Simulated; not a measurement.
# LaSi3Pt: elastic constants, part 3 of 4

Aim: for LaSi3Pt, relax the cell, tighten the relaxation for response calculations and compute the elastic constants.

DFT PBE, scalar-relativistic, plane waves, PAW. Earlier steps stand in the parts before.

## Step 4: A stricter relaxation, with the smearing for a metal

Response runs need a geometry at rest under their own mesh and occupations; hence this stricter relaxation.

input.yaml reads:

```yaml
crystal:
  lattice:
    - [-2.189397313, 2.189397313, 4.834701719]
    - [2.189397313, -2.189397313, 4.834701719]
    - [2.189397313, 2.189397313, -4.834701719]
  atoms:
    - { symbol: La, position: [0.6019500734, 0.6019500734, 0.0] }
    - { symbol: Si, position: [0.8638413386, 0.3638413386, 0.5] }
    - { symbol: Si, position: [0.3638413386, 0.8638413386, 0.5] }
    - { symbol: Si, position: [-0.0010214483, -0.0010214483, 0.0] }
    - { symbol: Pt, position: [0.2514866876, 0.2514866876, 0.0] }
basis:
  ecutwfc: 420
kpoints:
  mp_grid: { grid: [12, 12, 12] }
hamiltonian:
  xc: pbe
scf:
  occupations: { method: fermi_dirac, width: 0.15 }
output:
  forces: true
  stress: true
  eigenvalues: true
relax:
  adjacent_minimum: "off"
  f_tol: 0.001
  max_steps: 60
  cell: { stress_tol: 0.01 }
```

On the command line:

```
$ dft run input.yaml --threads 2 --pin off --max-ram 5120MiB --backend cpu --events-out ev --progress --plain --runs-dir out
```

What it wrote:

```text
Warning: RAYON_NUM_THREADS=2 ignored (pool sized by the plan → 2); use --threads N
band count auto-derived: 27 (N_el = 41.0; filled up to band 21; 26 by the electrons, moments and atoms)
Engine: dft, x86_64-unknown-linux-gnu
Pseudopotentials: kind: paw
Pseudopotential: La, paw, valence charge 11, recommended cutoff 420 eV (normal), La.paw
Pseudopotential: Si, paw, valence charge 4, recommended cutoff 420 eV (normal), Si.paw
Pseudopotential: Pt, paw, valence charge 18, recommended cutoff 420 eV (normal), Pt.paw
Functional definition: PBE
  parameter kappa = 0.804
  parameter beta = 0.06672455060314922
  exchange = pbe_x(kappa = kappa, mu = beta*pi^2/3)
  correlation = pbe_c(beta = beta)
Crystal: 5 atoms, lattice volume = 92.700 Å³
Basis set: ecut = 420 eV, 1825 PW (Γ), exchange–correlation on 80×80×80 points (8 copies of the dense FFT grid, shifted against one another)
Bands: 27, of which v1, the nominal top of the filled ones, is band 21 counted from 1 (20 counted from 0)
Symmetry: 8 space group operations
Space group: I4mm (ITA 107), of the structure as read, at distance tolerance 4.5e-5 Å
k-points: 163 of 1728 (time reversal used)
Non-local potential: La, projectors of the file, l = 0: 3, l = 1: 2, l = 2: 2, l = 3: 3
Non-local potential: Si, projectors of the file, l = 0: 2, l = 1: 2, l = 2: 2
Non-local potential: Pt, projectors of the file, l = 0: 3, l = 1: 2, l = 2: 2, l = 3: 1
PAW form: soft (Blöchl's): semilocal exchange-correlation on the pseudo side does not see the compensation charge
PAW one-centre angular grid: La, 590 points (default); XC on 64 Gauss nodes
PAW one-centre angular grid: Si, 110 points (default); XC on 64 Gauss nodes
PAW one-centre angular grid: Pt, 590 points (default); XC on 64 Gauss nodes
Initial density: superposition of atomic densities (neutral atoms: chi_scale 0, normalization atom), corrected by the library's trained network
Initial wavefunctions: pseudopotential atomic-orbital guess
Functional: x = pbe(κ = 0.804, μ = 0.2195149727645171), c = pbe(β = 0.06672455060314922)
SCF iter   1: F=—  HF=-20684.833390 eV  |F-HF|=—  |Δ(HF+E_count)|=         —  Δρ=3.42e-3  dr2=1.09e-2  ethr=1.77e-3  ⟨swp⟩=4.9  Hψ=18451  notcnv=0
preconditioner: auto → Kerker (q_TF=auto, 2.381 Å⁻¹)  [metal: Δε(μ)=0.017 eV  Ē_g=8.777 eV  σ=0.150 eV  W_gap=0.03  n_scr=14 (ndim 8)  ℏωp=21.5 eV  f_vac=0.000  D(μ)=1.45/eV (n_scr^D=10)]
SCF iter   2: F=—  HF=-20684.833374 eV  |F-HF|=—  |Δ(HF+E_count)|=   1.55e-5  Δρ=2.02e-3  dr2=3.74e-3  ethr=2.67e-5  ⟨swp⟩=2.1  Hψ=6529  notcnv=0
SCF iter   3: F=—  HF=-20684.833249 eV  |F-HF|=—  |Δ(HF+E_count)|=   1.25e-4  Δρ=7.21e-4  dr2=7.83e-4  ethr=9.13e-6  ⟨swp⟩=2.1  Hψ=6483  notcnv=0
SCF iter   4: F=—  HF=-20684.833126 eV  |F-HF|=—  |Δ(HF+E_count)|=   1.23e-4  Δρ=1.77e-4  dr2=3.55e-5  ethr=1.91e-6  ⟨swp⟩=2.0  Hψ=6243  notcnv=0
SCF iter   5: F=—  HF=-20684.833125 eV  |F-HF|=—  |Δ(HF+E_count)|=   1.53e-6  Δρ=4.56e-5  dr2=2.41e-6  ethr=8.67e-8  ⟨swp⟩=2.2  Hψ=7104  notcnv=0
SCF iter   6: F=—  HF=-20684.833125 eV  |F-HF|=—  |Δ(HF+E_count)|=   2.16e-7  Δρ=1.06e-5  dr2=1.35e-7  ethr=5.89e-9  ⟨swp⟩=2.0  Hψ=7158  notcnv=0
SCF iter   7: F=-20684.833125 eV  HF=-20684.833125 eV  |F-HF|=3.27e-9  |Δ(HF+E_count)|=   2.34e-8  Δρ=2.97e-6  dr2=9.36e-9  ethr=2.44e-10  ⟨swp⟩=6.2  Hψ=19936  notcnv=0
SCF 1 converged in 7 iterations: F = -20684.833125 eV  dr2 = 9.36e-9
relax step   1: F+E_penalty+E_count = -20684.83312483 eV  Δ(F+E_penalty+E_count) = +0.000e0 eV  max|allowed force component| = 4.009e-2 eV/Å  Δτ_max = 0.0000 Å  P = +0.010 GPa  Ω = 92.700 Å³  (7 SCF iters, dr2 threshold 1.00e-7 eV, accepted)
Crystal: 5 atoms, lattice volume = 92.681 Å³
Initial density: handed on by an earlier stage of this run
Initial wavefunctions: those handed on with the density
iter 1 solved again at ethr=1.85e-6 eV; its pass at ethr=3.10e-3 eV (dr2=7.58e-4 eV) is discarded
SCF iter   1: F=—  HF=-20684.833329 eV  |F-HF|=—  |Δ(HF+E_count)|=         —  Δρ=6.08e-4  dr2=8.26e-4  ethr=1.85e-6  ⟨swp⟩=2.4  Hψ=24614  notcnv=0
preconditioner: auto → Kerker (q_TF=auto, 2.382 Å⁻¹)  [metal: Δε(μ)=0.013 eV  Ē_g=8.748 eV  σ=0.150 eV  W_gap=0.02  n_scr=14 (ndim 8)  ℏωp=21.5 eV  f_vac=0.000  D(μ)=1.48/eV (n_scr^D=10)]
SCF iter   2: F=—  HF=-20684.833195 eV  |F-HF|=—  |Δ(HF+E_count)|=   1.34e-4  Δρ=3.57e-4  dr2=3.09e-4  ethr=1.85e-6  ⟨swp⟩=1.0  Hψ=4401  notcnv=0
SCF iter   3: F=—  HF=-20684.833100 eV  |F-HF|=—  |Δ(HF+E_count)|=   9.50e-5  Δρ=1.61e-4  dr2=5.31e-5  ethr=7.53e-7  ⟨swp⟩=2.1  Hψ=6480  notcnv=0
SCF iter   4: F=—  HF=-20684.833091 eV  |F-HF|=—  |Δ(HF+E_count)|=   9.14e-6  Δρ=4.74e-5  dr2=3.81e-6  ethr=1.29e-7  ⟨swp⟩=2.0  Hψ=6099  notcnv=0
SCF iter   5: F=—  HF=-20684.833091 eV  |F-HF|=—  |Δ(HF+E_count)|=   4.15e-7  Δρ=1.98e-5  dr2=8.17e-7  ethr=9.30e-9  ⟨swp⟩=2.0  Hψ=7267  notcnv=0
SCF iter   6: F=-20684.833090 eV  HF=-20684.833090 eV  |F-HF|=1.50e-8  |Δ(HF+E_count)|=   1.94e-7  Δρ=4.25e-6  dr2=2.65e-8  ethr=2.46e-10  ⟨swp⟩=3.5  Hψ=19447  notcnv=0
SCF 2 converged in 6 iterations: F = -20684.833090 eV  dr2 = 2.65e-8
relax step   2: F+E_penalty+E_count = -20684.83309032 eV  Δ(F+E_penalty+E_count) = +3.451e-5 eV  max|allowed force component| = 5.266e-2 eV/Å  Δτ_max = 0.0088 Å  P = -0.006 GPa  Ω = 92.681 Å³  energy of the carried Pulay correction = +3.504e-6 eV  (6 SCF iters, dr2 threshold 1.01e-7 eV, rejected (line search))
Crystal: 5 atoms, lattice volume = 92.691 Å³
iter 1 solved again at ethr=6.11e-7 eV; its pass at ethr=3.10e-3 eV (dr2=2.50e-4 eV) is discarded
SCF iter   1: F=—  HF=-20684.833405 eV  |F-HF|=—  |Δ(HF+E_count)|=         —  Δρ=3.32e-4  dr2=2.70e-4  ethr=6.11e-7  ⟨swp⟩=3.0  Hψ=23681  notcnv=0
preconditioner: auto → Kerker (q_TF=auto, 2.381 Å⁻¹)  [metal: Δε(μ)=0.009 eV  Ē_g=8.748 eV  σ=0.150 eV  W_gap=0.01  n_scr=14 (ndim 8)  ℏωp=21.5 eV  f_vac=0.000  D(μ)=1.48/eV (n_scr^D=10)]
SCF iter   2: F=—  HF=-20684.833365 eV  |F-HF|=—  |Δ(HF+E_count)|=   4.00e-5  Δρ=1.95e-4  dr2=9.98e-5  ethr=6.11e-7  ⟨swp⟩=1.0  Hψ=4401  notcnv=0
SCF iter   3: F=—  HF=-20684.833331 eV  |F-HF|=—  |Δ(HF+E_count)|=   3.41e-5  Δρ=9.23e-5  dr2=1.78e-5  ethr=2.43e-7  ⟨swp⟩=2.1  Hψ=6514  notcnv=0
SCF iter   4: F=—  HF=-20684.833322 eV  |F-HF|=—  |Δ(HF+E_count)|=   8.21e-6  Δρ=2.68e-5  dr2=1.28e-6  ethr=4.35e-8  ⟨swp⟩=2.1  Hψ=6200  notcnv=0
SCF iter   5: F=—  HF=-20684.833320 eV  |F-HF|=—  |Δ(HF+E_count)|=   2.20e-6  Δρ=1.24e-5  dr2=3.55e-7  ethr=3.12e-9  ⟨swp⟩=2.0  Hψ=7291  notcnv=0
SCF iter   6: F=—  HF=-20684.833320 eV  |F-HF|=—  |Δ(HF+E_count)|=   8.28e-8  Δρ=2.99e-6  dr2=1.62e-8  ethr=8.66e-10  ⟨swp⟩=2.0  Hψ=6901  notcnv=0
SCF iter   7: F=—  HF=-20684.833320 eV  |F-HF|=—  |Δ(HF+E_count)|=   2.86e-9  Δρ=3.37e-7  dr2=9.73e-11  ethr=3.95e-11  ⟨swp⟩=2.0  Hψ=6931  notcnv=0
SCF iter   8: F=—  HF=-20684.833320 eV  |F-HF|=—  |Δ(HF+E_count)|=  4.00e-11  Δρ=8.35e-8  dr2=1.04e-11  ethr=1.00e-12  ⟨swp⟩=1.7  Hψ=5022  notcnv=0
SCF iter   9: F=-20684.833320 eV  HF=-20684.833320 eV  |F-HF|=0.00e0  |Δ(HF+E_count)|=  3.64e-12  Δρ=2.98e-8  dr2=1.69e-12  ethr=1.00e-12  ⟨swp⟩=5.1  Hψ=18457  notcnv=0
SCF 3 converged in 9 iterations: F = -20684.833320 eV  dr2 = 1.69e-12
relax step   3: F+E_penalty+E_count = -20684.83332015 eV  Δ(F+E_penalty+E_count) = -1.953e-4 eV  max|allowed force component| = 1.405e-3 eV/Å  Δτ_max = 0.0038 Å  P = -0.002 GPa  Ω = 92.691 Å³  energy of the carried Pulay correction = +1.585e-6 eV  (9 SCF iters, accepted)
Crystal: 5 atoms, lattice volume = 92.689 Å³
iter 1 solved again at ethr=1.21e-9 eV; its pass at ethr=3.10e-3 eV (dr2=4.96e-7 eV) is discarded
SCF iter   1: F=—  HF=-20684.833324 eV  |F-HF|=—  |Δ(HF+E_count)|=         —  Δρ=1.43e-5  dr2=4.01e-7  ethr=1.21e-9  ⟨swp⟩=2.2  Hψ=24541  notcnv=0
preconditioner: auto → Kerker (q_TF=auto, 2.381 Å⁻¹)  [metal: Δε(μ)=0.008 eV  Ē_g=8.749 eV  σ=0.150 eV  W_gap=0.01  n_scr=14 (ndim 8)  ℏωp=21.5 eV  f_vac=0.000  D(μ)=1.48/eV (n_scr^D=10)]
SCF iter   2: F=—  HF=-20684.833322 eV  |F-HF|=—  |Δ(HF+E_count)|=   2.42e-6  Δρ=8.29e-6  dr2=1.34e-7  ethr=9.79e-10  ⟨swp⟩=1.7  Hψ=4806  notcnv=0
SCF iter   3: F=—  HF=-20684.833322 eV  |F-HF|=—  |Δ(HF+E_count)|=   3.54e-8  Δρ=3.50e-6  dr2=2.52e-8  ethr=3.28e-10  ⟨swp⟩=2.3  Hψ=6534  notcnv=0
SCF iter   4: F=—  HF=-20684.833322 eV  |F-HF|=—  |Δ(HF+E_count)|=   5.15e-9  Δρ=9.18e-7  dr2=1.54e-9  ethr=6.15e-11  ⟨swp⟩=2.0  Hψ=6512  notcnv=0
SCF iter   5: F=-20684.833322 eV  HF=-20684.833322 eV  |F-HF|=3.64e-11  |Δ(HF+E_count)|=  2.26e-10  Δρ=3.59e-7  dr2=1.16e-10  ethr=1.25e-12  ⟨swp⟩=4.2  Hψ=15278  notcnv=0
SCF 4 converged in 5 iterations: F = -20684.833322 eV  dr2 = 1.16e-10
relax step   4: F+E_penalty+E_count = -20684.83332170 eV  Δ(F+E_penalty+E_count) = -1.543e-6 eV  max|allowed force component| = 8.402e-4 eV/Å  Δτ_max = 0.0001 Å  P = -0.001 GPa  Ω = 92.689 Å³  energy of the carried Pulay correction = +2.005e-6 eV  (5 SCF iters, dr2 threshold 5.12e-10 eV, accepted)
Initial wavefunctions: pseudopotential atomic-orbital guess (no wavefunctions were taken with the density)
iter 1 solved again at ethr=1.67e-7 eV; its pass at ethr=3.10e-3 eV (dr2=6.83e-5 eV) is discarded
SCF iter   1: F=—  HF=-20684.833319 eV  |F-HF|=—  |Δ(HF+E_count)|=         —  Δρ=1.64e-6  dr2=6.00e-10  ethr=1.67e-7  ⟨swp⟩=4.1  Hψ=32119  notcnv=0
eigensolver tolerance schedule: the retry pair's looser diagonalisation over-reported the residual by 113866.09 of it (diagonalisation noise at an unbounded share of the residual, at the tolerance the schedule requests for it); recorded, not acted on — ethr = c·dr2/N_el stays at c = 1.0e-1
SCF iter   2: F=—  HF=-20684.833319 eV  |F-HF|=—  |Δ(HF+E_count)|=   6.24e-7  Δρ=8.56e-7  dr2=1.56e-10  ethr=1.46e-12  ⟨swp⟩=3.5  Hψ=11964  notcnv=0
SCF iter   3: F=—  HF=-20684.833319 eV  |F-HF|=—  |Δ(HF+E_count)|=  1.86e-10  Δρ=3.39e-7  dr2=2.61e-11  ethr=1.00e-12  ⟨swp⟩=1.6  Hψ=4519  notcnv=0
SCF iter   4: F=—  HF=-20684.833319 eV  |F-HF|=—  |Δ(HF+E_count)|=  5.82e-11  Δρ=5.63e-8  dr2=2.53e-12  ethr=1.00e-12  ⟨swp⟩=1.0  Hψ=4401  notcnv=0
SCF iter   5: F=-20684.833319 eV  HF=-20684.833319 eV  |F-HF|=7.28e-12  |Δ(HF+E_count)|=  7.28e-12  Δρ=1.84e-8  dr2=4.54e-13  ethr=1.00e-12  ⟨swp⟩=5.0  Hψ=16623  notcnv=0
SCF 5 converged in 5 iterations: F = -20684.833319 eV  dr2 = 4.54e-13
relax step   5: F+E_penalty+E_count = -20684.83331929 eV  Δ(F+E_penalty+E_count) = +2.406e-6 eV  max|allowed force component| = 8.471e-4 eV/Å  Δτ_max = 0.0000 Å  P = -0.001 GPa  Ω = 92.689 Å³  stress off target by 4.50e-3 GPa  SCF on the basis re-selected at this cell (its energy is not comparable with the rows above)  (5 SCF iters)
basis re-selected at this cell: Δ(F+E_penalty+E_count) = +2.406e-6 eV, ΔP = +0.000 GPa vs the last step (what re-selecting the basis moved, of the pressure what is left beyond the Pulay correction that the steps carried, after the strain that the cell walked since its last selection, with what the two solves' SCF thresholds leave and, on support functions, any second-order correction that the steps lacked; it is no measure of the basis error at this ecutwfc). This SCF's stress stands 4.50e-3 GPa from its target on what of the cell is left free (relax.cell.stress_tol is 1.00e-2 GPa) and its largest allowed force component is 8.47e-4 eV/Å (relax.f_tol is 1.00e-3 eV/Å): within both
SCF converged after 5 iterations
Free energy (F): -20684.833319 eV
Harris-Foulkes:  -20684.833319 eV  (|F-HF|=7.28e-12)
Internal energy: -20684.721767 eV  (E = F + TS)
E sigma→0 (E₀):  -20684.777543 eV
Entropy (-TS):   -0.111552 eV (-22.310 meV/atom)
Fermi energy:    13.335917 eV
--- Per-component energies (eV) ---
  E_band       = -259.127308
  E_kinetic    = 954.693617
  E_local      = -3013.971533  (includes V_loc(G=0)·N_el)
  E_nonlocal   = 369.311539
  E_hartree    = 1193.281123
  E_xc         = -570.768501
  E_vxc        = -596.234075  (∫ρ·V_xc dr)
  E_paw        = -16408.291870  (= ΣΔE_a)
  E_vpaw       = -359.489319  (= ΣTr[D̂ρ^β])
  E_aug_tail   = 0.000229  (compensation charges beyond the density's cutoff)
  E_ewald      = -3208.976372
  E_smearing   = -0.111552  (= −TS)
  E_closure    = 0.000000  (closes the sum)
  Σ components = -20684.833319   (vs F -20684.833319, Δ=0.00e0)
--- Forces (eV/Å), atoms counted from 1 ---
  atom   1  La     0.00000000    -0.00000000    -0.00084717
  atom   2  Si    -0.00000000     0.00000000     0.00030097
  atom   3  Si     0.00000000    -0.00000000     0.00030097
  atom   4  Si    -0.00000000    -0.00000000    -0.00013345
  atom   5  Pt     0.00000000     0.00000000     0.00037842
  max |Σ_I F_I| component: 2.64e-7 eV/Å
--- Stress (GPa, compression-positive) ---
       -0.003283      -0.000000      -0.000000
       -0.000000      -0.003283       0.000000
       -0.000000       0.000000       0.004503
  P = ⅓ Tr σ = -0.0007 GPa (-0.007 kbar)
--- Band table (eV; the first three rows and the last of 163) ---
  k-point 0: bands = ["-86.0484", "-40.2728", "-40.2682", "-40.2682", "-19.3367", "-3.2856", "-3.0526", "-3.0526", "1.3341", "6.1537", "6.4950", "7.5219", "7.5219", "8.9839", "9.0753", "9.5822", "9.8003", "10.7095", "10.7095", "13.1000", "13.1000", "13.8415", "14.0587", "15.1771", "15.2474", "15.2474", "15.5380"]
  k-point 1: bands = ["-86.0484", "-40.2728", "-40.2682", "-40.2682", "-19.3349", "-3.2812", "-3.0819", "-3.0685", "1.4657", "5.9568", "6.4456", "7.4176", "7.5887", "9.0264", "9.1316", "9.7172", "9.7382", "10.8871", "10.9322", "12.3272", "12.7584", "14.0101", "14.4204", "15.2103", "15.2295", "15.2470", "15.5471"]
  k-point 2: bands = ["-86.0484", "-40.2727", "-40.2683", "-40.2683", "-19.3302", "-3.2713", "-3.1502", "-3.1113", "1.8310", "5.5331", "6.2761", "7.3460", "7.7673", "8.8596", "9.1893", "9.6678", "9.9380", "10.9258", "11.3436", "11.7341", "12.4459", "14.1729", "14.9048", "15.1146", "15.1902", "15.2428", "15.5646"]
  k-point 162: bands = ["-86.0484", "-40.2728", "-40.2681", "-40.2681", "-19.3342", "-3.4767", "-3.0609", "-3.0609", "2.3614", "4.9811", "5.8808", "7.9123", "7.9123", "8.0138", "9.1312", "10.0690", "10.0690", "10.4480", "12.2781", "13.7742", "13.7742", "14.6401", "14.7272", "14.9456", "15.0334", "15.2986", "15.2986"]
--- Relaxed structure (4 steps of the walk, 3 accepted, 1 SCFs on fresh bases) ---
  F+E_penalty+E_count = -20684.83331929 eV   max|allowed force component| = 8.471e-4 eV/Å   (the final SCF, on the basis selected at the relaxed cell)
  cell:  # Å, volume = 92.6891 Å³
    - [-2.1879907259593114, 2.1879907259593114, 4.8403586860187024]
    - [2.1879907259593114, -2.1879907259593114, 4.8403586860187024]
    - [2.1879907259593114, 2.1879907259593114, -4.8403586860187024]
  atoms:
    - { symbol: La, position: [0.6023295380150858, 0.6023295380150858, 3.8080273388496715e-35] }
    - { symbol: Si, position: [0.8637602849867632, 0.3637602849867633, 0.49999999999999994] }
    - { symbol: Si, position: [0.3637602849867633, 0.8637602849867632, 0.49999999999999994] }
    - { symbol: Si, position: [-0.001036678736984864, -0.001036678736984864, -2.8276583329687836e-34] }
    - { symbol: Pt, position: [0.25128456064837235, 0.25128456064837235, 1.9994687864056165e-34] }
```

Run time: 76 s. Hardware: 2 threads of Intel Xeon Platinum 8488C (Sapphire Rapids), shared host; peak memory 0.72 GiB.

The steps of the relaxation:

```
step  E - E(step 1) (eV/cell)  largest force component (eV/Å)  pressure (GPa)  volume (Å³)
   1                   0.0000                          0.0401            0.01        92.70
   2                   0.0000                          0.0527           -0.01        92.68
   3                  -0.0002                          0.0014            0.00        92.69
   4                  -0.0002                          0.0008            0.00        92.69
   5                  -0.0002                          0.0008            0.00        92.69
```

Step 1 is the start. Step 5 repeats the geometry before it on a plane-wave basis chosen anew for that cell, so its energy need not be comparable with the rows above. Step 2 was tried and not accepted.

Lengths and angles in the start's conventional setting:

|  | before | after | change |
| --- | --- | --- | --- |
| a (Å) | 4.379 | 4.376 | -0.1 % |
| b (Å) | 4.379 | 4.376 | -0.1 % |
| c (Å) | 9.669 | 9.681 | +0.1 % |
| volume (Å³/atom) | 18.54 | 18.54 | 0.0 % |
| shortest distance (Å) | 2.442 | 2.443 | 0.0 % |
| space group (0.01 Å) | I4mm | I4mm | same |

The run keeps the 8 symmetry operations of the start, so it could not have lowered the symmetry.

(Part 3 of 4 ends here.)
